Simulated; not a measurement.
CH₅GeNO, SMILES O=C[NH][GeH3]: vertical energies of changing the electron count, run with an electronic-structure code through its Python package.

The script, `ip.py`:
```python
# -*- coding: utf-8 -*-
"""Vertical ionisation energy of CH5GeNO."""

import logging
import sys

import dft as az

logging.basicConfig(stream=sys.stdout, format="%(levelname)s:%(name)s:%(message)s")
log = logging.getLogger("calc")
log.setLevel(logging.INFO)


def total_energy(molecule, charge=0, unpaired=0):
    calc = molecule.calculation().basis(gaussian="cc-pVDZ").functional("PBE0")
    if charge:
        calc = calc.charge(charge)
    if unpaired:
        calc = calc.spin("collinear", total=unpaired)
    return calc.run().report["free_energy_ev"]


def main():
    geometry_ang = [
        ("O", [1.5018, -1.3944, 0.3372]),
        ("C", [1.586, -0.149, 0.1696]),
        ("N", [0.4167, 0.6404, -0.0512]),
        ("Ge", [-1.2908, -0.1166, -0.1045]),
        ("H", [2.5573, 0.3269, 0.1936]),
        ("H", [0.5132, 1.6707, -0.1872]),
        ("H", [-1.5889, -0.8107, 1.2489]),
        ("H", [-2.3404, 0.995, -0.3595]),
        ("H", [-1.355, -1.1623, -1.2469]),
    ]
    molecule = az.Crystal.molecule()
    for symbol, xyz in geometry_ang:
        molecule = molecule.atom(symbol, xyz)

    # total-energy differences at one geometry
    parent = total_energy(molecule, 0, 0)
    cation = total_energy(molecule, 1, 1)
    log.info(f"E(N)   = {parent:.5f} eV")
    log.info(f"E(N-1) = {cation:.5f} eV  (1 unpaired)")
    log.info(f"vertical ionisation energy {cation - parent:.3f} eV")


if __name__ == "__main__":
    main()
```

What does it cost to change the electron count at this fixed geometry?

At this unrelaxed geometry removing an electron costs 9.66 eV.

What the script printed:

`python ip.py` gives:
```text
INFO:calc:E(N)   = -61160.75654 eV
INFO:calc:E(N-1) = -61151.09615 eV  (1 unpaired)
INFO:calc:vertical ionisation energy 9.660 eV
```

Caveats:
- Total energies depend on the basis set; only differences at equal settings carry meaning.
- The geometry is a force-field or estimated start, not a minimum of this method, and the basis set is short of its limit. All parts are taken at fixed geometry, without zero-point energy. At an unrelaxed start these energies can be a whole eV from those at the minimum, and a small affinity can change sign.
- Wall time of the script: 29 s on 1 thread of Arm Neoverse V2, on a shared host, peak memory 0.36 GiB.
